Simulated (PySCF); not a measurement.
**NaAt under other conditions**

How does NaAt answer to another spin, charge, distance or environment?

The runs use PySCF 2.14.0; each script names its method and basis.

### Step 1. The system as given

NaAt: 2 atoms, charge 0, spin multiplicity 1.

Bond lengths: Na1–At2 2.790 Å.

### Step 2. The base run

Contents of input.py:

```python
from pyscf import gto, scf, mp

mol = gto.M(
    atom='Na 0 0 0; At 0 0 2.79',
    basis='def2-tzvp',
    ecp={'At': 'def2-tzvp'},
    charge=0,
    spin=0,
    verbose=3,
)
mf = scf.RHF(mol)
mf.kernel()
mp.MP2(mf, frozen=5).kernel()
mf.dip_moment()
print('orbital energies (hartree):', mf.mo_energy[..., max(0, mol.nelec[1]-3):mol.nelec[0]+3].round(4))
```

Command:

```console
$ OMP_NUM_THREADS=1 python input.py
```

Its log is not repeated here.

Base result: E(SCF) = -423.291234 Eh, E(MP2) − E(SCF) = -0.69155 Eh, μ = 9.43 D (of the SCF density).

The bond length is a typed value, not an optimised one.

### Step 3. Electric field 0.005 a.u.

Run 1 changes electric field: none → 0.005 a.u.

input.py, as its differences from that of step 2:

```diff
@@ -11,2 +11,7 @@
 mf = scf.RHF(mol)
+field = 0.005  # electric field along z, atomic units
+h = mf.get_hcore() + field*mol.intor('int1e_r')[2]
+mf.get_hcore = lambda *args: h
+e_nuc = mol.energy_nuc() - field*mol.atom_charges() @ mol.atom_coords()[:, 2]
+mf.energy_nuc = lambda *args: e_nuc
 mf.kernel()
```

Command:

```console
$ OMP_NUM_THREADS=1 python input.py
```

The program printed:

```text
converged SCF energy = -423.273581767073
E(RMP2) = -423.965949397469  E_corr = -0.692367630395871
E(SCS-RMP2) = -423.892718992376  E_corr = -0.61913722530242
Dipole moment(X, Y, Z, Debye):  0.00000, -0.00000, -8.49788
orbital energies (hartree): [-0.2872 -0.2669 -0.2669 -0.0304  0.0405  0.0405]
```

It took 1.8 s on 1 thread of Arm Neoverse V2, shared host.

This run: E(SCF) = -423.273582 Eh (+0.4803 eV), E(MP2) − E(SCF) = -0.69237 Eh, μ = 8.50 D (of the SCF density).

### Step 4. Bond 2.874 Å

Run 2 changes bond length: 2.79 Å → 2.874 Å.

input.py, as its differences from that of step 2:

```diff
@@ -3,3 +3,3 @@
 mol = gto.M(
-    atom='Na 0 0 0; At 0 0 2.79',
+    atom='Na 0 0 0; At 0 0 2.874',
     basis='def2-tzvp',
```

Command:

```console
$ OMP_NUM_THREADS=1 python input.py
```

The program printed:

```text
converged SCF energy = -423.291267045452
E(RMP2) = -423.982348946663  E_corr = -0.691081901211383
E(SCS-RMP2) = -423.909259352226  E_corr = -0.617992306774271
Dipole moment(X, Y, Z, Debye): -0.00000,  0.00000, -9.77968
orbital energies (hartree): [-0.3062 -0.2861 -0.2861 -0.0212  0.0397  0.0397]
```

Wall time 1.7 s (1 thread of Arm Neoverse V2, shared host).

Result: E(SCF) = -423.291267 Eh (-0.0009 eV), E(MP2) − E(SCF) = -0.69108 Eh, μ = 9.78 D (of the SCF density).

### Step 5. Charge +1 (doublet, UHF)

Run 3 changes charge: 0 → 1; spin (2S): 0 → 1; SCF type: RHF → UHF.

Contents of input.py:

```python
from pyscf import gto, scf, mp

mol = gto.M(
    atom='Na 0 0 0; At 0 0 2.79',
    basis='def2-tzvp',
    ecp={'At': 'def2-tzvp'},
    charge=1,
    spin=1,
    verbose=3,
)
mf = scf.UHF(mol)
mf.kernel()
mp.MP2(mf, frozen=5).kernel()
mf.dip_moment()
print('orbital energies (hartree):', [e[max(0, n-3):n+3].round(4) for e, n in zip(mf.mo_energy, mol.nelec)])
```

Command:

```console
$ OMP_NUM_THREADS=1 python input.py
```

The program printed:

```text
WARN: HOMO -1.07213952156773 >= LUMO -1.07213952156773

converged SCF energy = -423.03856366257  <S^2> = 0.7581757  2S+1 = 2.0081591
E(UMP2) = -423.695502512649  E_corr = -0.656938850079053
E(SCS-UMP2) = -423.626102622498  E_corr = -0.587538959927376

WARN: System has nonzero charge 1; the dipole moment is origin-dependent.
Location of origin: [0. 0. 0.]

Dipole moment(X, Y, Z, Debye):  0.00000, -0.00000,  2.61974
orbital energies (hartree): [array([-0.6108, -0.577 , -0.5562, -0.1472, -0.0927, -0.0883]), array([-1.0837, -0.5584, -0.5375, -0.2231, -0.1464, -0.0882])]
```

Wall time 2.4 s (1 thread of Arm Neoverse V2, shared host).

This run: E(SCF) = -423.038564 Eh (+6.8755 eV), E(MP2) − E(SCF) = -0.65694 Eh, ⟨S²⟩ = 0.758.

The dipole of an ion depends on the origin.

### Step 6. Triplet (UHF)

Run 4 changes spin (2S): 0 → 2; SCF type: RHF → UHF.

Contents of input.py:

```python
from pyscf import gto, scf, mp

mol = gto.M(
    atom='Na 0 0 0; At 0 0 2.79',
    basis='def2-tzvp',
    ecp={'At': 'def2-tzvp'},
    charge=0,
    spin=2,
    verbose=3,
)
mf = scf.UHF(mol)
mf.kernel()
mp.MP2(mf, frozen=5).kernel()
mf.dip_moment()
print('orbital energies (hartree):', [e[max(0, n-3):n+3].round(4) for e, n in zip(mf.mo_energy, mol.nelec)])
```

Command:

```console
$ OMP_NUM_THREADS=1 python input.py
```

The program printed:

```text
WARN: HOMO -0.345402326478428 >= LUMO -1.07213952156773

converged SCF energy = -423.190309060665  <S^2> = 2.0081072  2S+1 = 3.0053999
E(UMP2) = -423.854950584793  E_corr = -0.664641524127952
E(SCS-UMP2) = -423.783825182709  E_corr = -0.593516122044461
Dipole moment(X, Y, Z, Debye):  0.00000,  0.00000,  4.20901
orbital energies (hartree): [array([-0.4346, -0.4168, -0.1564,  0.0353,  0.0397,  0.0455]), array([-0.9412, -0.4119, -0.3979, -0.0842,  0.0246,  0.0693])]
```

It took 2.3 s on 1 thread of Arm Neoverse V2, shared host.

Outcome: E(SCF) = -423.190309 Eh (+2.7463 eV), E(MP2) − E(SCF) = -0.66464 Eh, ⟨S²⟩ = 2.008, μ = 4.21 D (reversed against the base) (of the SCF density).

This is not the lowest spin state: the same input with spin=0 ends 2.75 eV lower.

### Step 7. Bond 4.185 Å

Run 5 changes bond length: 2.79 Å → 4.185 Å.

input.py, as its differences from that of step 2:

```diff
@@ -3,3 +3,3 @@
 mol = gto.M(
-    atom='Na 0 0 0; At 0 0 2.79',
+    atom='Na 0 0 0; At 0 0 4.185',
     basis='def2-tzvp',
```

Command:

```console
$ OMP_NUM_THREADS=1 python input.py
```

The program printed:

```text
converged SCF energy = -423.246213054067
E(RMP2) = -423.934203962994  E_corr = -0.687990908927606
E(SCS-RMP2) = -423.861880012432  E_corr = -0.615666958365489
Dipole moment(X, Y, Z, Debye):  0.00000, -0.00000, -16.32245
orbital energies (hartree): [-0.2526 -0.2486 -0.2486 -0.0545  0.0129  0.0129]
```

Wall time 1.7 s (1 thread of Arm Neoverse V2, shared host).

This run: E(SCF) = -423.246213 Eh (+1.2251 eV), E(MP2) − E(SCF) = -0.68799 Eh, μ = 16.32 D (of the SCF density).

On a stretched bond a closed-shell solution can lie well above a spin-broken one, which wasn't sought.

### Step 8. All runs together

```tsv
run	E(SCF) (hartree)	from base (eV)	dipole (D)	after the SCF
base	-423.291234	0	9.43	MP2 correlation -18.818 eV
electric field 0.005 a.u.	-423.273582	+0.4803	8.50	MP2 correlation -18.840 eV
bond 2.874 Å	-423.291267	-0.0009	9.78	MP2 correlation -18.805 eV
charge +1 (doublet, UHF)	-423.038564	+6.8755	n/a	MP2 correlation -17.876 eV
triplet (UHF)	-423.190309	+2.7463	4.21	MP2 correlation -18.086 eV
bond 4.185 Å	-423.246213	+1.2251	16.32	MP2 correlation -18.721 eV
```

In words: The largest comparable shift of the SCF energy, +2.746 eV, comes with the run “triplet (UHF)”. At the SCF level, going to the doublet with one electron fewer costs 6.88 eV at fixed geometry. The triplet solution found lies 2.75 eV above the base singlet at this geometry and level.
